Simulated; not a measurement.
# SrRu: a trial structure relaxed, part 2 of 2

Aim: relax a trial structure of SrRu and see where it ends.

DFT PBE, scalar-relativistic, plane waves, PAW. The steps go on from the part before.

## (5) Relaxation on the finer mesh

The end of the coarse run is made exact in the group found at a tolerance of 0.06 Å and reduced to its primitive cell.

input.yaml reads:

```yaml
crystal:
  lattice:
    - [2.8611270831, 0.0, 0.0]
    - [0.0, 3.4319526545, 0.0]
    - [0.0, 0.0, 4.7993021669]
  atoms:
    - { symbol: Sr, position: [0.0, 0.5, 0.5] }
    - { symbol: Ru, position: [0.0, 0.0, 0.0], spin: 0.38 }
basis:
  ecutwfc: 420
kpoints:
  mp_grid: { grid: [20, 16, 12] }
hamiltonian:
  xc: pbe
scf:
  occupations: { method: gaussian, width: 0.1 }
output:
  forces: true
  stress: true
  eigenvalues: true
  populations: true
  write_density: true
  write_potential: true
  elf: true
  volumetric_format: npy
magnetization:
  spin_polarized: true
relax:
  adjacent_minimum: "off"
  f_tol: 0.01
  max_steps: 80
  cell: { stress_tol: 0.05 }
```

Launch:

```sh
$ dft run input.yaml --threads 1 --pin off --max-ram 2560MiB --backend cpu --events-out ev --progress --plain --runs-dir out
```

Output:

```text
Warning: RAYON_NUM_THREADS=1 ignored (pool sized by the plan → 1); use --threads N
Engine: dft, aarch64-unknown-linux-gnu
Pseudopotentials: kind: paw
Pseudopotential: Sr, paw, valence charge 10, recommended cutoff 420 eV (normal), Sr.paw
Pseudopotential: Ru, paw, valence charge 16, recommended cutoff 420 eV (normal), Ru.paw
Functional definition: PBE
  parameter kappa = 0.804
  parameter beta = 0.06672455060314922
  exchange = pbe_x(kappa = kappa, mu = beta*pi^2/3)
  correlation = pbe_c(beta = beta)
Crystal: 2 atoms, lattice volume = 47.126 Å³
Basis set: ecut = 420 eV, 927 PW (Γ), exchange–correlation on 40×48×72 points (8 copies of the dense FFT grid, shifted against one another)
Bands: 18, of which v1, the nominal top of the filled ones, is band 13 counted from 1 (12 counted from 0)
Symmetry: 8 space group operations
Space group: Pmmm (ITA 47), of the structure as read, at distance tolerance 3.6e-5 Å
Magnetic group: BNS 47.249 (UNI 347), of the structure as read, at distance tolerance 3.6e-5 Å
k-points: 693 of 3840
Non-local potential: Sr, projectors of the file, l = 0: 3, l = 1: 2, l = 2: 2
Non-local potential: Ru, projectors of the file, l = 0: 3, l = 1: 2, l = 2: 2, l = 3: 1
PAW form: soft (Blöchl's): semilocal exchange-correlation on the pseudo side does not see the compensation charge
PAW one-centre angular grid: Sr, 110 points (default); XC on 64 Gauss nodes
PAW one-centre angular grid: Ru, 590 points (default); XC on 64 Gauss nodes
Initial density: superposition of atomic densities (chi_scale 0.1, normalization cell, long waves kept (reshape's long-wave potential 0.00 eV rms))
Starting moments: Σ|m| = 0.38 μB on 1 of 2 sites
Initial wavefunctions: pseudopotential atomic-orbital guess
Functional: x = pbe(κ = 0.804, μ = 0.2195149727645171), c = pbe(β = 0.06672455060314922)
SCF iter   1: F=—  HF=-9423.719757 eV  |F-HF|=—  |Δ(HF+E_count)|=         —  Δρ=8.78e-2 (↑8.78e-2 ↓8.23e-2)  dr2=3.03e1  dr2_m=5.02e-3  M=0.240 μB ∫|m|=0.307 μB  β_m=0.30  ethr=3.10e-3  ⟨swp⟩=7.1  Hψ=161287  notcnv=0
Mixer restart at iter 1: flushing history
preconditioner: auto → Kerker (q_TF=auto, 2.471 Å⁻¹)  [metal: Δε(μ)=0.001 eV  Ē_g=10.665 eV  σ=0.100 eV  W_gap=0.00  n_scr=10 (ndim 8)  ℏωp=21.6 eV  f_vac=0.000  D(μ)=2.30/eV (n_scr^D=20)]
spin=Collinear: Kerker preconditioning applied to the charge; magnetization (m = ρ↑ − ρ↓) channel mixes plain (no charge-response kernel on spin).
SCF iter   2: F=—  HF=-9421.607063 eV  |F-HF|=—  |Δ(HF+E_count)|=    2.11e0  Δρ=4.41e-2 (↑4.41e-2 ↓4.23e-2)  dr2=8.68e0  dr2_m=1.31e-3  M=0.256 μB ∫|m|=0.315 μB  β_m=0.45  ethr=3.10e-3  ⟨swp⟩=3.0  Hψ=63714  notcnv=0  defer=616
SCF iter   3: F=—  HF=-9420.186543 eV  |F-HF|=—  |Δ(HF+E_count)|=    1.42e0  Δρ=1.46e-2 (↑1.34e-2 ↓1.46e-2)  dr2=3.55e-1  dr2_m=1.13e-3  M=0.234 μB ∫|m|=0.284 μB  β_m=0.72  ethr=3.10e-3  ⟨swp⟩=3.3  Hψ=63668  notcnv=0  defer=597
SCF iter   4: F=—  HF=-9420.505105 eV  |F-HF|=—  |Δ(HF+E_count)|=   3.19e-1  Δρ=3.51e-3 (↑3.30e-3 ↓3.51e-3)  dr2=2.16e-2  dr2_m=3.38e-4  M=0.182 μB ∫|m|=0.225 μB  β_m=0.72  ethr=1.37e-3  ⟨swp⟩=2.2  Hψ=56891  notcnv=0  defer=606
SCF iter   5: F=—  HF=-9420.513912 eV  |F-HF|=—  |Δ(HF+E_count)|=         —  Δρ=5.04e-3 (↑2.04e-3 ↓5.04e-3)  dr2=2.29e-2  dr2_m=3.94e-3  M=0.105 μB ∫|m|=0.137 μB  β_m=0.72  ethr=8.32e-5  ⟨swp⟩=1.4  Hψ=28710  notcnv=0  defer=580
Mixer restart at iter 5: flushing history
SCF iter   6: F=—  HF=-9420.522163 eV  |F-HF|=—  |Δ(HF+E_count)|=   8.25e-3  Δρ=2.73e-3 (↑1.92e-3 ↓2.73e-3)  dr2=5.99e-3  dr2_m=1.70e-3  M=0.075 μB ∫|m|=0.099 μB  β_m=0.86  ethr=8.32e-5  ⟨swp⟩=2.0  Hψ=30951  notcnv=0  defer=579
SCF iter   7: F=—  HF=-9420.520704 eV  |F-HF|=—  |Δ(HF+E_count)|=   1.46e-3  Δρ=8.66e-4 (↑8.66e-4 ↓7.83e-4)  dr2=2.00e-4  dr2_m=2.52e-4  M=0.035 μB ∫|m|=0.048 μB  β_m=0.93  ethr=2.30e-5  ⟨swp⟩=2.2  Hψ=31910  notcnv=0  defer=597
SCF iter   8: F=—  HF=-9420.521118 eV  |F-HF|=—  |Δ(HF+E_count)|=   4.14e-4  Δρ=6.21e-4 (↑6.21e-4 ↓2.25e-4)  dr2=2.68e-4  dr2_m=6.39e-5  M=0.017 μB ∫|m|=0.023 μB  β_m=0.96  ethr=7.70e-7  ⟨swp⟩=2.1  Hψ=43057  notcnv=0  defer=597
SCF iter   9: F=—  HF=-9420.521126 eV  |F-HF|=—  |Δ(HF+E_count)|=   7.43e-6  Δρ=4.56e-4 (↑1.44e-4 ↓4.56e-4)  dr2=2.23e-4  dr2_m=1.57e-5  M=0.009 μB ∫|m|=0.012 μB  β_m=0.98  ethr=7.70e-7  ⟨swp⟩=2.1  Hψ=42049  notcnv=0  defer=595
SCF iter  10: F=—  HF=-9420.521147 eV  |F-HF|=—  |Δ(HF+E_count)|=   2.11e-5  Δρ=2.13e-4 (↑6.58e-5 ↓2.13e-4)  dr2=3.23e-5  dr2_m=5.74e-6  M=0.005 μB ∫|m|=0.007 μB  β_m=0.99  ethr=7.70e-7  ⟨swp⟩=2.0  Hψ=29833  notcnv=0  defer=595
SCF iter  11: F=—  HF=-9420.521070 eV  |F-HF|=—  |Δ(HF+E_count)|=   7.71e-5  Δρ=7.68e-5 (↑2.58e-5 ↓7.68e-5)  dr2=3.63e-6  dr2_m=7.99e-7  M=0.002 μB ∫|m|=0.003 μB  β_m=1.00  ethr=1.24e-7  ⟨swp⟩=2.1  Hψ=35376  notcnv=0  defer=596
SCF iter  12: F=—  HF=-9420.521070 eV  |F-HF|=—  |Δ(HF+E_count)|=   4.34e-7  Δρ=9.92e-6 (↑8.35e-6 ↓9.92e-6)  dr2=2.17e-8  dr2_m=2.36e-8  M=0.000 μB ∫|m|=0.000 μB  β_m=0.97  ethr=1.40e-8  ⟨swp⟩=2.2  Hψ=36409  notcnv=0  defer=596
SCF iter  13: F=—  HF=-9420.521070 eV  |F-HF|=—  |Δ(HF+E_count)|=   2.00e-8  Δρ=2.56e-6 (↑2.56e-6 ↓2.49e-6)  dr2=7.35e-9  dr2_m=4.34e-10  M=0.000 μB ∫|m|=0.000 μB  β_m=0.99  ethr=8.36e-11  ⟨swp⟩=2.3  Hψ=43996  notcnv=0  defer=596
SCF iter  14: F=—  HF=-9420.521070 eV  |F-HF|=—  |Δ(HF+E_count)|=   2.05e-9  Δρ=1.02e-6 (↑1.02e-6 ↓4.80e-7)  dr2=1.58e-9  dr2_m=4.69e-11  M=0.000 μB ∫|m|=0.000 μB  β_m=0.99  ethr=2.83e-11  ⟨swp⟩=2.4  Hψ=43531  notcnv=0  defer=596
iter 15 did not close the SCF: its close was put off until two iterations running show no level that it waits for move by more than its bar (scf_convergence_deferred on its scf_iter line)
SCF iter  15: F=-9420.521070 eV  HF=-9420.521070 eV  |F-HF|=4.57e-10  |Δ(HF+E_count)|=  5.09e-11  Δρ=3.97e-7 (↑3.97e-7 ↓3.64e-7)  dr2=5.35e-10  dr2_m=1.69e-13  M=-0.000 μB ∫|m|=0.000 μB  β_m=1.00  ethr=6.08e-12  ⟨swp⟩=8.5  Hψ=143428  notcnv=0
iter 16 did not close the SCF: its close was put off until two iterations running show no level that it waits for move by more than its bar (scf_convergence_deferred on its scf_iter line)
SCF iter  16: F=-9420.521070 eV  HF=-9420.521070 eV  |F-HF|=7.28e-12  |Δ(HF+E_count)|=  5.82e-11  Δρ=5.77e-8 (↑5.77e-8 ↓4.49e-8)  dr2=8.26e-12  dr2_m=3.45e-14  M=-0.000 μB ∫|m|=0.000 μB  β_m=1.00  ethr=2.06e-12  ⟨swp⟩=5.3  Hψ=112513  notcnv=0
SCF iter  17: F=-9420.521070 eV  HF=-9420.521070 eV  |F-HF|=9.09e-12  |Δ(HF+E_count)|=  1.82e-12  Δρ=5.81e-8 (↑5.74e-8 ↓5.81e-8)  dr2=1.24e-11  dr2_m=2.21e-15  M=0.000 μB ∫|m|=0.000 μB  ethr=1.00e-12  ⟨swp⟩=4.5  Hψ=102470  notcnv=0
the search or the solves at the SCF's close seem to have found levels that the self-consistency loop had missed (the run counts 2). By its estimate they hold under 1e-12 electrons; where the run keeps them, the occupations were computed again with them
WARN: the starting moments were not kept: the SCF closed with an absolute magnetisation of 9.1e-8 μB, where they sum to 0.38 μB in size (1 site). That is at most 0.1 of that sum. Measured as dr2_m measures the in/out step, that magnetisation stands 4.3e-15 eV from none, at or under the dr2_threshold of 1.0e-7 eV: it is no larger than a step whose dr2_m would equal this threshold. The system may hold no moment; this SCF shows only that its start led to no more than that. To try another start: raise the starting moments (crystal.atoms[].spin, magnetization.per_species, magnetization.initial_magnetization, or on a non-collinear deck that types none of these the spinor_matrix: blocks that start its atoms; where the total moment is fixed, keep their sum and leave initial_magnetization as it is; typed ones take the place of any that the run laid by itself, positive ones on a crystal's lanthanoids without a Hubbard term where scf.initial_density.shell_occupations: [] is typed) or, if the notice of its spin-set hold's release reads "site moments contracting" or "site moments show no strong build", lengthen the hold (scf.mixing.spin_hold: { on: { confirm: 4 } }). Each may lead to a state that holds a moment. A second SCF, from the converged charge density, with the starting moments and any scf.initial_density.shell_occupations laid on it anew, would have followed, and was not run: the deck does not ask for one (magnetization.retry_lost_moments is false, the default). To let it run, set magnetization.retry_lost_moments: true and run the deck again, where that key's refused combinations let it; where memory then withholds it, that run's warning says so.
SCF 1 converged in 17 iterations: F = -9420.521070 eV  dr2 = 1.24e-11
relax step   1: F+E_penalty+E_count = -9420.52107012 eV  Δ(F+E_penalty+E_count) = +0.000e0 eV  max|allowed force component| = 4.930e-32 eV/Å  Δτ_max = 0.0000 Å  P = -0.118 GPa  Ω = 47.126 Å³  (17 SCF iters, accepted)
[... 22 lines left out ...]
relax step   2: F+E_penalty+E_count = -9420.52308427 eV  Δ(F+E_penalty+E_count) = -2.014e-3 eV  max|allowed force component| = 2.465e-32 eV/Å  Δτ_max = 0.0000 Å  P = -0.148 GPa  Ω = 46.974 Å³  energy of the carried Pulay correction = +5.611e-5 eV  (10 SCF iters, dr2 threshold 2.00e-7 eV, accepted)
[... 14 lines left out ...]
relax step   3: F+E_penalty+E_count = -9420.52319017 eV  Δ(F+E_penalty+E_count) = -1.059e-4 eV  max|allowed force component| = 9.861e-32 eV/Å  Δτ_max = 0.0000 Å  P = +0.023 GPa  Ω = 46.851 Å³  energy of the carried Pulay correction = +6.987e-5 eV  (8 SCF iters, dr2 threshold 2.00e-7 eV, accepted)
[... 16 lines left out ...]
relax step   4: F+E_penalty+E_count = -9420.52311675 eV  Δ(F+E_penalty+E_count) = +7.342e-5 eV  max|allowed force component| = 2.219e-31 eV/Å  Δτ_max = 0.0000 Å  P = +0.025 GPa  Ω = 46.851 Å³  stress off target by 2.91e-2 GPa  SCF on the basis re-selected at this cell (its energy is not comparable with the rows above)  (10 SCF iters)
basis re-selected at this cell: Δ(F+E_penalty+E_count) = +7.342e-5 eV, ΔP = +0.001 GPa vs the last step (what re-selecting the basis moved, of the pressure what is left beyond the Pulay correction that the steps carried, after the strain that the cell walked since its last selection, with what the two solves' SCF thresholds leave and, on support functions, any second-order correction that the steps lacked; it is no measure of the basis error at this ecutwfc). This SCF's stress stands 2.91e-2 GPa from its target on what of the cell is left free (relax.cell.stress_tol is 5.00e-2 GPa) and its largest allowed force component is 2.22e-31 eV/Å (relax.f_tol is 1.00e-2 eV/Å): within both
SCF converged after 10 iterations
Magnetization: 0.0000 μB (13.0000 up, 13.0000 down)
Absolute magnetization: 0.0000 μB (∫|ρ↑−ρ↓|, with the PAW one-centre terms)
Spin contamination: 0.0000 ħ² per cell (⟨S²⟩ above its minimum at these occupations)
Per-site moments (μB) at R_I (Å): [(-3.2893267029062545e-9, 1.169719506511387), (6.066665898278918e-8, 1.169719506511387)]
Free energy (F): -9420.523117 eV
Harris-Foulkes:  -9420.523117 eV  (|F-HF|=0.00e0)
Internal energy: -9420.509846 eV  (E = F + TS)
E sigma→0 (E₀):  -9420.516481 eV
Entropy (-TS):   -0.013271 eV (-6.635 meV/atom)
Fermi energy:    12.400324 eV
--- Per-component energies (eV) ---
  E_band       = -258.442518
  E_kinetic    = 763.129317
  E_local      = -2550.465773  (includes V_loc(G=0)·N_el)
  E_nonlocal   = 548.434557
  E_hartree    = 822.473887
  E_xc         = -362.949299
  E_vxc        = -399.985496  (∫ρ·V_xc dr)
  E_paw        = -6156.862712  (= ΣΔE_a)
  E_vpaw       = -264.502649  (= ΣTr[D̂ρ^β])
  E_aug_tail   = -0.000182  (compensation charges beyond the density's cutoff)
  E_ewald      = -2484.269640
  E_smearing   = -0.013271  (= −TS)
  E_closure    = -0.000000  (closes the sum)
  Σ components = -9420.523117   (vs F -9420.523117, Δ=0.00e0)
--- Forces (eV/Å), atoms counted from 1 ---
  atom   1  Sr    -0.00000000     0.00000000     0.00000000
  atom   2  Ru     0.00000000     0.00000000     0.00000000
  max |Σ_I F_I| component: 3.45e-31 eV/Å
--- Stress (GPa, compression-positive) ---
        0.023876       0.000000       0.000000
        0.000000       0.020973       0.000000
        0.000000       0.000000       0.029064
  P = ⅓ Tr σ = 0.0246 GPa (0.246 kbar)
--- Band table (eV; the first three rows and the last of 1386) ---
  k-point 0 ↑: bands = ["-59.2661", "-29.2929", "-29.2662", "-29.0949", "-22.9681", "-4.8677", "-4.5391", "-3.6739", "7.9870", "9.8143", "9.9955", "11.3056", "12.8476", "13.1275", "13.5788", "15.3674", "15.8341", "19.9643"]
  k-point 1 ↑: bands = ["-59.2661", "-29.2929", "-29.2662", "-29.0951", "-22.9674", "-4.8753", "-4.5403", "-3.6740", "8.0534", "9.8454", "10.0097", "11.3456", "12.8533", "13.1281", "13.5295", "15.0503", "15.9963", "19.5583"]
  k-point 2 ↑: bands = ["-59.2661", "-29.2929", "-29.2662", "-29.0959", "-22.9652", "-4.8960", "-4.5436", "-3.6743", "8.2435", "9.9323", "10.0547", "11.4595", "12.8688", "13.1299", "13.3622", "14.5471", "16.0801", "18.8332"]
  k-point 692 ↓: bands = ["-59.2346", "-29.6046", "-29.2761", "-29.0581", "-22.3988", "-6.5410", "-4.8603", "-4.3263", "9.5136", "9.5560", "11.1536", "11.2607", "13.4853", "13.8298", "15.5065", "16.4184", "17.5007", "18.3033"]
--- Relaxed structure (3 steps of the walk, 3 accepted, 1 SCFs on fresh bases) ---
  F+E_penalty+E_count = -9420.52311675 eV   max|allowed force component| = 2.219e-31 eV/Å   (the final SCF, on the basis selected at the relaxed cell)
  cell:  # Å, volume = 46.8507 Å³
    - [2.8356836521488167, 0.0, 0.0]
    - [0.0, 3.4232326854505497, 0.0]
    - [0.0, 0.0, 4.826384343232023]
  atoms:
    - { symbol: Sr, position: [0.0, 0.49999999999999994, 0.49999999999999994] }
    - { symbol: Ru, position: [0.0, 0.0, 0.0] }
--- Löwdin populations: 2 sites ---
  site symbol       q [e]    m [muB]
     0     Sr      8.5812    -0.0000
     1     Ru     16.7761     0.0000
  spilling = 0.024719 (of n_electrons = 26.000000)
```

Wall time 6.8 min (1 thread of Arm Neoverse V1, shared host); peak memory 1.1 GiB.

Relaxation path:

| step | E - E(step 1) (eV/cell) | largest force component (eV/Å) | pressure (GPa) | volume (Å³) |
| --- | --- | --- | --- | --- |
| 1 | 0.0000 | 0.0000 | -0.12 | 47.13 |
| 2 | -0.0020 | 0.0000 | -0.15 | 46.97 |
| 3 | -0.0021 | 0.0000 | 0.02 | 46.85 |
| 4 | -0.0020 | 0.0000 | 0.02 | 46.85 |

Step 1 is the start. Step 4 repeats the geometry before it on a plane-wave basis chosen anew for that cell, so its energy need not be comparable with the rows above.

|  | before | after | change |
| --- | --- | --- | --- |
| a (Å) | 2.861 | 2.836 | -0.9 % |
| b (Å) | 3.432 | 3.423 | -0.3 % |
| c (Å) | 4.799 | 4.826 | +0.6 % |
| volume (Å³/atom) | 23.56 | 23.43 | -0.6 % |
| shortest distance (Å) | 2.861 | 2.836 | -0.9 % |
| space group (0.01 Å) | Pmmm | Pmmm | same |

Forces and stress were held to the start's 8 operations: a distortion of lower symmetry was not tested.

By site:

```
atom  Löwdin electrons
 Sr1              8.58
 Ru2             16.78
```

The Löwdin counts miss 0.64 of the 26 electrons, which the atomic orbitals do not span, so they are no charges.

Density in a lattice plane of the grid's cell (edges 3.42 and 4.83 Å, at 0.000 of the third edge), which holds Sr and Ru.

Values in e/Å³, 12 rows by 8 columns:
```
 8.07  5.30  1.00  0.22  0.14  0.22  1.00  5.30
 2.05  1.25  0.42  0.17  0.13  0.17  0.42  1.25
 0.38  0.31  0.23  0.23  0.26  0.23  0.23  0.31
 0.16  0.17  0.33  0.91  1.34  0.91  0.33  0.17
 0.10  0.16  0.78  2.33  2.54  2.33  0.78  0.16
 0.08  0.18  1.10  2.62  1.27  2.62  1.10  0.18
 0.10  0.16  0.78  2.33  2.54  2.33  0.78  0.16
 0.16  0.17  0.33  0.91  1.34  0.91  0.33  0.17
 0.38  0.31  0.23  0.23  0.26  0.23  0.23  0.31
 2.05  1.25  0.42  0.17  0.13  0.17  0.42  1.25
 8.07  5.30  1.00  0.22  0.14  0.22  1.00  5.30
10.13  7.46  1.50  0.24  0.14  0.24  1.50  7.46
```
Columns run along the first of these edges and rows up along the second, over one cell in 8 and 12 even steps from the bottom left corner. Atoms in the plane (fractional): Sr at (0.50, 0.50), Ru at (0.00, 0.00).

ELF in the same plane.

Values, 12 rows by 8 columns:
```
0.59 0.70 0.41 0.25 0.33 0.25 0.41 0.70
0.53 0.51 0.34 0.21 0.17 0.21 0.34 0.51
0.35 0.33 0.19 0.15 0.22 0.15 0.19 0.33
0.32 0.18 0.27 0.70 0.81 0.70 0.27 0.18
0.12 0.13 0.67 0.80 0.55 0.80 0.67 0.13
0.06 0.15 0.77 0.61 0.00 0.61 0.77 0.15
0.12 0.13 0.67 0.80 0.55 0.80 0.67 0.13
0.32 0.18 0.27 0.70 0.81 0.70 0.27 0.18
0.35 0.33 0.19 0.15 0.22 0.15 0.19 0.33
0.53 0.51 0.34 0.21 0.17 0.21 0.34 0.51
0.59 0.70 0.41 0.25 0.33 0.25 0.41 0.70
0.15 0.62 0.40 0.21 0.37 0.21 0.40 0.62
```
Columns run along the first of these edges and rows up along the second, over one cell in 8 and 12 even steps from the bottom left corner. Atoms in the plane (fractional): Sr at (0.50, 0.50), Ru at (0.00, 0.00).

Both are smooth fields of the valence electrons: close to the nuclei they are not physical.

Maxima of ELF outside the ion cores: 0.49 between the atoms, 2.0 Å from Ru.

## (6) Changing settings: mp_grid.grid [16, 13, 10], occupations.method cold, occupations.width 0.3, accuracy high, ecutwfc left out

input.yaml reads:

```yaml
crystal:
  lattice:
    - [2.8356836521, 0.0, 0.0]
    - [0.0, 3.4232326855, 0.0]
    - [0.0, 0.0, 4.8263843432]
  atoms:
    - { symbol: Sr, position: [0.0, 0.5, 0.5] }
    - { symbol: Ru, position: [0.0, 0.0, 0.0], spin: 0.38 }
kpoints:
  mp_grid: { grid: [16, 13, 10] }
hamiltonian:
  xc: pbe
scf:
  occupations: { method: cold, width: 0.3 }
output:
  forces: true
  eigenvalues: true
  stress: true
magnetization:
  spin_polarized: true
accuracy: high
```

Launch:

```sh
$ dft run input.yaml --threads 1 --pin off --max-ram 2560MiB --backend cpu --events-out ev --progress --plain --runs-dir out
```

Output, shortened:

```text
Warning: RAYON_NUM_THREADS=1 ignored (pool sized by the plan → 1); use --threads N
[...]
[... 4 set-up lines as earlier in the session ...]
[...]
Crystal: 2 atoms, lattice volume = 46.851 Å³
Basis set: ecut = 420 eV, 911 PW (Γ), exchange–correlation on 48×54×80 points (8 copies of the dense FFT grid, shifted against one another)
Bands: 18, of which v1, the nominal top of the filled ones, is band 13 counted from 1 (12 counted from 0)
[... 2 set-up lines as earlier in the session ...]
Magnetic group: BNS 47.249 (UNI 347), of the structure as read, at distance tolerance 3.6e-5 Å
k-points: 378 of 2080
[...]
Starting moments: Σ|m| = 0.38 μB on 1 of 2 sites
[...]
WARN: the starting moments were not kept: the SCF closed with an absolute magnetisation of 3.6e-6 μB, where they sum to 0.38 μB in size (1 site). That is at most 0.1 of that sum. Measured as dr2_m measures the in/out step, that magnetisation stands 4.9e-12 eV from none, at or under the [...]
SCF converged after 17 iterations
Magnetization: 0.0000 μB (13.0000 up, 13.0000 down)
Absolute magnetization: 0.0000 μB (∫|ρ↑−ρ↓|, with the PAW one-centre terms)
Spin contamination: 0.0000 ħ² per cell (⟨S²⟩ above its minimum at these occupations)
Per-site moments (μB) at R_I (Å): [(-1.2830107195116342e-7, 1.16971950649125), (2.938990753811686e-6, 1.16971950649125)]
Free energy (F): -9420.509964 eV
[...]
E sigma→0 (E₀):  -9420.516809 eV
Entropy (-TS):   0.020537 eV (10.269 meV/atom)
Fermi energy:    12.406906 eV
[...]
--- Forces (eV/Å), atoms counted from 1 ---
  atom   1  Sr     0.00000000     0.00000000     0.00000000
  atom   2  Ru     0.00000000     0.00000000     0.00000000
[...]
--- Stress (GPa, compression-positive) ---
       -0.229705       0.000000       0.000000
        0.000000       0.046906       0.000000
        0.000000       0.000000      -0.129730
  P = ⅓ Tr σ = -0.1042 GPa (-1.042 kbar)
--- Band table (eV; the first three rows and the last of 756) ---
  k-point 0 ↑: bands = ["-59.2625", "-29.3000", "-29.2541", "-29.0894", "-22.9669", "-4.8646", "-4.5385", "-3.6738", "7.9867", "9.8196", "9.9909", "11.3141", "12.8456", "13.1291", "13.5787", "15.3696", "15.8341", "19.9681"]
[...]
```

Run time: 79 s. Hardware: 1 thread of Arm Neoverse V1, shared host; peak memory 0.71 GiB.

```
    run     ending        energy change  pressure (GPa)  gap (eV)  force (eV/Å)  cycles     time
 step 5  converged                    0             0.0      0.00          0.00       -  6.8 min
variant  converged  -0.2 meV/atom (σ→0)            -0.1      0.00          0.00      17     79 s
```

Changing the k-point mesh, smearing and accuracy level leaves the energy as it was (-0.2 meV/atom).

## (7) Outcome

What follows sums up all 2 parts. Changes of volume or cell count from the first structure of part 1.

| quantity | value |
| --- | --- |
| symmetry at the end (tolerance 0.05 Å) | space group Pmmm (No. 47) |
| conventional cell | a = 2.836 Å, b = 3.423 Å, c = 4.826 Å, α = 90.00°, β = 90.00°, γ = 90.00° |
| volume | 23.43 Å³/atom |
| energy over the elements | +1.20 eV/atom |
| gap on the mesh | none (metal) |

The space group Pmmm (No. 47) is kept, and the volume per atom grows by 1.6 % from the first guess. The formation energy is positive, so the separate elements lie lower. No finished test with a distortion of lower symmetry is shown, so the end may be a saddle point. Other magnetic orders were not searched.
